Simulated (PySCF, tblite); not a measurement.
# C4H9BrOSi3: geometry, infrared bands and NMR shifts

Aim: predict the infrared bands and NMR shifts of C4H9BrOSi3 (`C#C[Si@@H]([SiH2]Br)[SiH2]C(C)=O`).

Programs: tblite 0.8.0 and PySCF 2.14.0, with density-fitted response routines of our own. Each step states its level of theory. These are calculated values for one molecule in the gas phase, unless marked as measured. Atoms count from 0, in the outputs and in this text.

## Step 1: Starting geometry

18 atoms, charge 0, multiplicity 1; geometry from: force field or distance geometry start.

Bonds of the start (Å): C0–C1 1.19, C1–Si2 1.88, Si2–Si3 2.28, Si3–Br4 2.22, Si2–Si5 2.30, Si5–C6 1.87, C6–C7 1.49, C6–O8 1.23, C0–H9 1.07, Si2–H10 1.49, Si3–H11 1.49, Si3–H12 1.49, Si5–H13 1.49, Si5–H14 1.49, C7–H15 1.09, C7–H16 1.10, C7–H17 1.09.

## Step 2: Geometry optimisation with GFN2-xTB

The job: settings as JSON, then the geometry in Å.

```
{"job": {"kind": "relax", "xc": "GFN2-xTB", "basis": "xTB"}, "charge": 0, "multiplicity": 1}
C      0.722800     3.054400    -0.803000
C      0.988400     1.894000    -0.797500
Si     1.444500     0.067900    -0.763900
Si     2.362300    -0.537100     1.229600
Br     4.432800     0.249800     1.382800
Si    -0.469700    -1.194900    -0.991000
C     -1.550400    -0.807200     0.487900
C     -2.852000    -0.107400     0.272600
O     -1.122300    -1.150300     1.590800
H      0.472100     4.095900    -0.810400
H      2.358200    -0.229100    -1.901400
H      1.599200    -0.006100     2.395400
H      2.445900    -2.025200     1.344700
H     -0.114700    -2.643100    -1.079200
H     -1.166900    -0.837100    -2.258100
H     -2.690900     0.878500    -0.152700
H     -3.497000    -0.703900    -0.385500
H     -3.370900     0.007200     1.227500
```

The run is started by

```
> OMP_NUM_THREADS=1 python probes_run.py task.json out
```

The driver reads the jobs from task.json and runs them one after another.

Output:

```text
step      E/eV     max force
  0    -718.64670    2.091
  1    -718.62902    4.992
  2    -718.76215    0.928
  3    -718.77771    0.910
  4    -718.79270    0.444
  5    -718.80795    0.319
  6    -718.82154    0.437
  7    -718.83492    0.414
  8    -718.84840    0.297
  9    -718.86148    0.316
 10    -718.86980    0.224
 11    -718.87395    0.138
 12    -718.87624    0.112
 13    -718.87850    0.146
 14    -718.88106    0.172
 15    -718.88376    0.155
 16    -718.88648    0.125
 17    -718.88913    0.133
 18    -718.89141    0.120
 19    -718.89300    0.113
 20    -718.89412    0.116
 21    -718.89533    0.092
 22    -718.89704    0.113
 23    -718.89911    0.129
 24    -718.90108    0.119
 25    -718.90272    0.095
 26    -718.90429    0.110
 27    -718.90614    0.128
 28    -718.90825    0.136
 29    -718.91013    0.108
 30    -718.91178    0.086
 31    -718.91365    0.113
 32    -718.91592    0.147
 33    -718.91816    0.156
 34    -718.91986    0.110
 35    -718.92102    0.097
 36    -718.92207    0.092
 37    -718.92344    0.088
 38    -718.92520    0.128
 39    -718.92721    0.141
 40    -718.92930    0.238
 41    -718.93104    0.168
 42    -718.93305    0.189
 43    -718.93474    0.117
 44    -718.93642    0.074
 45    -718.93738    0.122
 46    -718.93924    0.159
 47    -718.94116    0.147
 48    -718.94401    0.154
 49    -718.94686    0.178
 50    -718.94938    0.181
 51    -718.95149    0.112
 52    -718.95380    0.147
 53    -718.95677    0.169
 54    -718.96047    0.245
 55    -718.96423    0.248
 56    -718.96731    0.229
 57    -718.96924    0.203
 58    -718.97236    0.152
 59    -718.97503    0.083
 60    -718.97761    0.100
 61    -718.97910    0.128
 62    -718.98064    0.109
 63    -718.98246    0.077
 64    -718.98472    0.110
 65    -718.98706    0.126
 66    -718.98974    0.142
 67    -718.99214    0.112
 68    -718.99407    0.095
 69    -718.99553    0.096
 70    -718.99673    0.092
 71    -718.99832    0.083
 72    -718.99983    0.087
 73    -719.00148    0.084
 74    -719.00267    0.085
 75    -719.00361    0.090
 76    -719.00454    0.075
 77    -719.00556    0.073
 78    -719.00646    0.061
 79    -719.00716    0.074
 80    -719.00777    0.079
 81    -719.00847    0.068
 82    -719.00925    0.082
 83    -719.00998    0.087
 84    -719.01068    0.085
 85    -719.01147    0.080
 86    -719.01236    0.071
 87    -719.01313    0.058
 88    -719.01367    0.051
 89    -719.01415    0.058
 90    -719.01482    0.064
 91    -719.01573    0.087
 92    -719.01658    0.087
 93    -719.01709    0.058
 94    -719.01737    0.044
 95    -719.01764    0.050
 96    -719.01818    0.093
 97    -719.01911    0.141
 98    -719.02015    0.142
 99    -719.02097    0.092
100    -719.02145    0.055
101    -719.02177    0.062
102    -719.02216    0.090
103    -719.02272    0.089
104    -719.02337    0.077
105    -719.02385    0.081
106    -719.02411    0.069
107    -719.02432    0.062
108    -719.02460    0.049
109    -719.02511    0.043
110    -719.02550    0.047
111    -719.02578    0.044
112    -719.02595    0.028
113    -719.02613    0.033
114    -719.02635    0.053
115    -719.02661    0.057
116    -719.02687    0.080
117    -719.02710    0.036
118    -719.02725    0.022
119    -719.02733    0.021
120    -719.02741    0.027
121    -719.02754    0.029
122    -719.02773    0.046
123    -719.02798    0.047
124    -719.02824    0.031
125    -719.02849    0.031
126    -719.02876    0.039
127    -719.02907    0.060
128    -719.02941    0.064
129    -719.02976    0.053
130    -719.03008    0.045
131    -719.03037    0.033
132    -719.03062    0.041
133    -719.03084    0.046
134    -719.03112    0.046
135    -719.03151    0.054
136    -719.03209    0.057
137    -719.03264    0.047
138    -719.03300    0.043
139    -719.03322    0.035
140    -719.03344    0.036
141    -719.03371    0.035
142    -719.03401    0.032
143    -719.03431    0.039
144    -719.03462    0.040
145    -719.03497    0.050
146    -719.03532    0.039
147    -719.03562    0.046
148    -719.03589    0.049
149    -719.03615    0.040
150    -719.03643    0.035
151    -719.03664    0.027
152    -719.03676    0.033
153    -719.03683    0.030
154    -719.03691    0.029
155    -719.03704    0.021
156    -719.03719    0.022
157    -719.03731    0.025
158    -719.03741    0.024
159    -719.03749    0.026
160    -719.03759    0.024
161    -719.03775    0.033
162    -719.03801    0.047
163    -719.03833    0.049
164    -719.03859    0.046
165    -719.03877    0.044
166    -719.03895    0.029
167    -719.03918    0.037
168    -719.03946    0.061
169    -719.03973    0.054
170    -719.04003    0.059
171    -719.04031    0.054
172    -719.04071    0.056
173    -719.04107    0.059
174    -719.04144    0.061
175    -719.04139    0.172
176    -719.04178    0.162
177    -719.04196    0.045
178    -719.04211    0.030
179    -719.04239    0.040
180    -719.04259    0.043
181    -719.04297    0.048
182    -719.04322    0.037
183    -719.04343    0.030
184    -719.04358    0.028
185    -719.04372    0.027
186    -719.04385    0.028
187    -719.04398    0.028
188    -719.04409    0.026
189    -719.04416    0.019
190    -719.04421    0.024
191    -719.04427    0.027
192    -719.04437    0.032
193    -719.04453    0.033
194    -719.04471    0.032
195    -719.04486    0.025
196    -719.04495    0.028
197    -719.04501    0.027
198    -719.04507    0.022
199    -719.04513    0.026
200    -719.04520    0.023
201    -719.04526    0.026
202    -719.04531    0.026
203    -719.04535    0.021
204    -719.04540    0.019
205    -719.04544    0.017
206    -719.04548    0.020
207    -719.04552    0.018
208    -719.04560    0.020
209    -719.04571    0.029
210    -719.04583    0.034
211    -719.04594    0.028
212    -719.04602    0.019
213    -719.04608    0.015
214    -719.04616    0.021
215    -719.04626    0.026
216    -719.04638    0.027
217    -719.04651    0.041
218    -719.04659    0.063
219    -719.04677    0.029
220    -719.04693    0.028
221    -719.04708    0.035
222    -719.04719    0.029
223    -719.04729    0.026
224    -719.04745    0.037
225    -719.04758    0.032
226    -719.04772    0.038
227    -719.04782    0.030
228    -719.04791    0.022
229    -719.04796    0.018
230    -719.04799    0.040
231    -719.04802    0.014
232    -719.04804    0.012
233    -719.04805    0.008
```

The steps of the relaxation: (not every step is listed) (the energy doesn't fall at every step)

```csv
step,energy from step 0 (eV),largest force (eV/Å)
0,0.0000,2.0910
1,0.0177,4.9916
2,-0.1155,0.9285
3,-0.1310,0.9099
4,-0.1460,0.4441
5,-0.1612,0.3189
6,-0.1748,0.4368
7,-0.1882,0.4145
8,-0.2017,0.2968
30,-0.2651,0.0860
52,-0.3071,0.1468
74,-0.3560,0.0849
96,-0.3715,0.0935
118,-0.3805,0.0225
140,-0.3867,0.0365
162,-0.3913,0.0474
184,-0.3969,0.0285
206,-0.3988,0.0203
228,-0.4012,0.0219
229,-0.4013,0.0183
230,-0.4013,0.0398
231,-0.4013,0.0139
232,-0.4013,0.0121
233,-0.4013,0.0079
```

Close pairs (by a distance rule), those that changed most:

```csv
bond,before (Å),after (Å),change (Å)
Si5–C6,1.872,1.932,+0.060
Si2–Si3,2.276,2.335,+0.058
Si3–Br4,2.220,2.275,+0.054
Si3–H12,1.495,1.456,-0.039
Si3–H11,1.491,1.454,-0.037
C1–Si2,1.882,1.853,-0.029
Si5–H13,1.494,1.467,-0.026
Si5–H14,1.490,1.465,-0.025
```

The end geometry stands in the next job.

## Step 3: Vibrational analysis with GFN2-xTB

The job: settings as JSON, then the geometry in Å.

```
{"job": {"kind": "ir", "xc": "GFN2-xTB", "basis": "xTB"}, "charge": 0, "multiplicity": 1}
C      1.686626     3.153234    -1.314554
C      1.581776     1.963534    -1.165986
Si     1.445998     0.143825    -0.841204
Si     1.807279    -0.258310     1.429898
Br     4.021147     0.150406     1.755374
Si    -0.705743    -0.536203    -1.351780
C     -1.388726    -0.797304     0.436411
C     -2.853893    -1.032239     0.622364
O     -0.630125    -0.771874     1.391385
H      1.779207     4.191378    -1.461577
H      2.451981    -0.469795    -1.729627
H      1.250851     0.684788     2.386320
H      1.763865    -1.650068     1.856706
H     -0.884170    -1.855602    -1.968735
H     -1.681413     0.348670    -1.992795
H     -3.395482    -0.172026     0.232878
H     -3.148831    -1.899103     0.034205
H     -3.109104    -1.186994     1.669061
```

Output:

```text
mode    cm-1     km/mol
  1      12.5      0.29
  2      31.4      0.03
  3      57.9      1.08
  4      79.9      6.71
  5      86.4      5.81
  6     100.9      4.06
  7     103.8      2.22
  8     151.9      8.24
  9     164.2      8.36
 10     233.4     12.43
 11     249.2     13.82
 12     269.4     38.33
 13     288.4      9.31
 14     333.6     20.72
 15     368.3     31.32
 16     392.1     11.56
 17     417.8     27.36
 18     436.6     32.09
 19     479.9      4.14
 20     555.4    460.20
 21     588.9     27.89
 22     605.0    128.75
 23     621.3     26.38
 24     659.2    170.50
 25     674.0     64.19
 26     679.3     27.10
 27     689.8    100.24
 28     717.3    265.16
 29     745.7     14.05
 30     792.5    574.32
 31     802.8    137.97
 32     944.3      1.36
 33     975.4      4.95
 34    1150.4     80.14
 35    1359.6     40.16
 36    1443.5     12.09
 37    1447.0     16.35
 38    1684.0    186.90
 39    2137.2    206.31
 40    2189.7     20.54
 41    2213.5    297.07
 42    2239.2    242.81
 43    2294.5    238.25
 44    2318.5    211.77
 45    3015.4      4.89
 46    3023.2      0.32
 47    3029.8     19.54
 48    3351.6      0.01
```

Which atoms move in the most intense modes:

```csv
cm⁻¹,km/mol,atoms
555,460.2,"H10 72 %, Si2 10 %"
717,265.2,"H11 39 %, H12 38 %"
792,574.3,"H14 32 %, H13 31 %, H12 17 %, H11 15 %"
2137,206.3,H10 96 %
2214,297.1,H13 91 %
2239,242.8,H14 91 %
2294,238.2,H12 96 %
2318,211.8,H11 96 %
```

## Step 4: Shielding tensors: PBE0/pcSseg-1

The job, as its differences from that of step 3:

```diff
@@ -1,2 +1,2 @@
-{"job": {"kind": "ir", "xc": "GFN2-xTB", "basis": "xTB"}, "charge": 0, "multiplicity": 1}
+{"job": {"kind": "nmr", "xc": "PBE0", "basis": "pcSseg-1"}, "charge": 0, "multiplicity": 1}
 C      1.686626     3.153234    -1.314554
```

Level: GIAO PBE0/pcSseg-1 NMR shielding, non-relativistic, gas phase.

Output:

```text
coarse grid: 74720 points
cycle   1  E = -3674.2673941718  dE = -3.351e-01  |g| = 1.020e+00  |ddm| = 4.064e+00
cycle   2  E = -3673.9112090378  dE =  3.562e-01  |g| = 1.577e+00  |ddm| = 2.173e+00
cycle   3  E = -3674.3752321251  dE = -4.640e-01  |g| = 4.185e-01  |ddm| = 1.763e+00
cycle   4  E = -3674.4059321942  dE = -3.070e-02  |g| = 9.015e-02  |ddm| = 3.766e-01
cycle   5  E = -3674.4079887763  dE = -2.057e-03  |g| = 2.803e-02  |ddm| = 1.362e-01
cycle   6  E = -3674.4081717307  dE = -1.830e-04  |g| = 6.185e-03  |ddm| = 3.551e-02
cycle   7  E = -3674.4081750536  dE = -3.323e-06  |g| = 3.974e-03  |ddm| = 8.122e-03
cycle   8  E = -3674.4081789009  dE = -3.847e-06  |g| = 9.969e-04  |ddm| = 3.178e-03
final grid: 153240 points
cycle   9  E = -3674.4081800512  dE =  5.592e-07  |g| = 1.921e-03  |ddm| = 3.225e-03
cycle  10  E = -3674.4081768972  dE =  3.154e-06  |g| = 4.121e-03  |ddm| = 4.437e-03
cycle  11  E = -3674.4081808787  dE = -3.982e-06  |g| = 3.310e-04  |ddm| = 2.929e-03
cycle  12  E = -3674.4081809007  dE = -2.197e-08  |g| = 4.055e-05  |ddm| = 3.374e-04
cycle  13  E = -3674.4081809010  dE = -3.238e-10  |g| = 1.627e-05  |ddm| = 4.176e-05
converged SCF energy = -3674.4081809010

GIAO shielding tensors (ppm)
atom      isotropic    diamagn.    paramagn.     s11        s22        s33       span
  0 C       78.561     260.272    -181.711     -7.613     -5.100    248.395    256.008
  1 C      105.267     261.084    -155.817     10.725     14.853    290.224    279.499
  2 Si     450.451     880.552    -430.101    435.303    448.461    467.588     32.285
  3 Si     395.861     875.193    -479.332    353.069    409.631    424.884     71.814
  4 Br    2685.085    3123.345    -438.260   2550.507   2638.791   2865.955    315.448
  5 Si     423.687     882.951    -459.264    358.670    429.165    483.225    124.555
  6 C      -68.927     257.465    -326.392   -205.244   -108.677    107.139    312.383
  7 C      145.293     251.972    -106.679    110.390    134.416    191.073     80.683
  8 O     -444.822     404.708    -849.530  -1182.471   -460.673    308.678   1491.148
  9 H       29.719      33.091      -3.372     24.199     24.755     40.203     16.004
 10 H       27.314      27.881      -0.567     24.450     25.080     32.412      7.962
 11 H       25.669      28.614      -2.945     20.398     25.217     31.392     10.994
 12 H       25.843      28.195      -2.351     20.140     25.864     31.527     11.387
 13 H       27.535      30.288      -2.753     24.186     26.050     32.369      8.182
 14 H       27.369      30.863      -3.495     23.758     26.508     31.840      8.082
 15 H       28.936      29.534      -0.598     26.283     29.067     31.459      5.176
 16 H       28.924      28.251       0.674     26.072     29.016     31.686      5.613
 17 H       29.127      28.405       0.722     25.577     27.463     34.341      8.764
```

It took 1.8 min on 1 thread of Arm Neoverse V1, shared host; peak memory 1.2 GiB.

Shifts follow as δ = σ(reference) − σ, with reference shieldings (ppm) from runs at the same level and on the same kind of geometry: ¹H TMS 31.72, ¹³C TMS 186.9, ²⁹Si TMS 349.2, ¹⁷O H2O 336.1, ⁷⁹Br HBr 2622. The references are single molecules in the gas phase, so shifts against H2O, NH3, PH3, H3PO4 or CFCl3 are not on the usual liquid scales and can be off by tens of ppm. Atoms listed in one row are averaged.

```csv
atoms,environment,σ (ppm),δ (ppm),δ scaled to CDCl3
C6,carbonyl carbon,-68.9,255.9,247.8
C0,terminal alkyne carbon,78.6,108.4,103.8
C1,alkyne carbon,105.3,81.7,77.8
C7,methyl carbon α to a carbonyl,145.3,41.6,38.7
H11,"hydrogen on a silicon bonded to Br, Si",25.67,6.05,–
H12,"hydrogen on a silicon bonded to Br, Si",25.84,5.87,–
H10,"hydrogen on a silicon bonded to C, 2 Si",27.31,4.40,–
H14,"hydrogen on a silicon bonded to C, Si",27.37,4.35,–
H13,"hydrogen on a silicon bonded to C, Si",27.53,4.18,–
"H15, H16, H17",hydrogen on a methyl carbon α to a carbonyl,29.00,2.72,2.67
H9,hydrogen on a terminal alkyne carbon,29.72,2.00,1.99
Si3,"silicon bonded to Br, Si, 2 H",395.9,-46.7,–
Si5,"silicon bonded to C, Si, 2 H",423.7,-74.5,–
Si2,"silicon bonded to C, 2 Si, H",450.5,-101.3,–
Br4,bromine bonded to Si,2685,-63,–
O8,carbonyl oxygen,-444.8,780.9,–
```

The scaled column applies a straight-line fit of computed shieldings to shifts measured in CDCl3, with any fitted terms for Cl, Br or S neighbours (root-mean-square error 0.16 ppm for H, 1.9 ppm for C).

The run also stored atomic charges by several schemes (e):

```csv
atoms,Mulliken,IAO,Hirshfeld,ESP fit
C0,-0.21,-0.19,-0.08,-0.32
C1,-0.15,-0.31,-0.16,-0.17
Si2,0.17,0.34,0.20,0.29
Si3,0.54,0.49,0.22,-0.02
Br4,-0.43,-0.33,-0.18,-0.20
Si5,0.35,0.37,0.23,0.18
C6,-0.04,0.17,0.10,0.50
C7,-0.24,-0.47,-0.12,-0.51
O8,-0.40,-0.38,-0.15,-0.39
```

Mayer bond orders: C0–C1 2.56, C1–Si2 0.89, Si2–Si3 0.84, Si3–Br4 0.81, Si2–Si5 0.83, Si5–C6 0.80, C6–C7 1.01, C6–O8 1.83.

## Step 5: What came out

| quantity | value |
| --- | --- |
| strongest single infrared mode (GFN2-xTB) | 792 cm⁻¹, 574 km/mol |
| zero-point energy (GFN2-xTB) | 67.5 kcal/mol |
| ¹³C shifts against TMS (PBE0/pcSseg-1) | 255.9, 108.4, 81.7, 41.6 ppm |
| ¹H shifts against TMS (PBE0/pcSseg-1, means over atoms taken as alike) | 6.05, 5.87, 4.40, 4.35, 4.18, 2.72, 2.00 ppm |
| ²⁹Si shifts against TMS (PBE0/pcSseg-1) | -46.7, -74.5, -101.3 ppm |
| ⁷⁹Br shifts against HBr (PBE0/pcSseg-1) | -63 ppm |
| ¹⁷O shifts against H2O (PBE0/pcSseg-1) | 780.9 ppm |

In words: Relaxing lowered the energy by 0.401 eV in 233 steps; the close pair that moved most is Si5–C6, from 1.872 to 1.932 Å. No mode is imaginary among the 48: a minimum at this level. The strongest single mode, at 792 cm⁻¹, is carried by H14, H13, H12, H11. GFN2-xTB is a fitted tight-binding method: band positions and strengths are rough. Its intensities can rank the bands wrongly. At PBE0/pcSseg-1: The widest tensor belongs to O8: span 1491 ppm, with a paramagnetic part of -850 ppm. Spin-orbit coupling is left out, which matters for shieldings and couplings at and beside the heavy atoms.
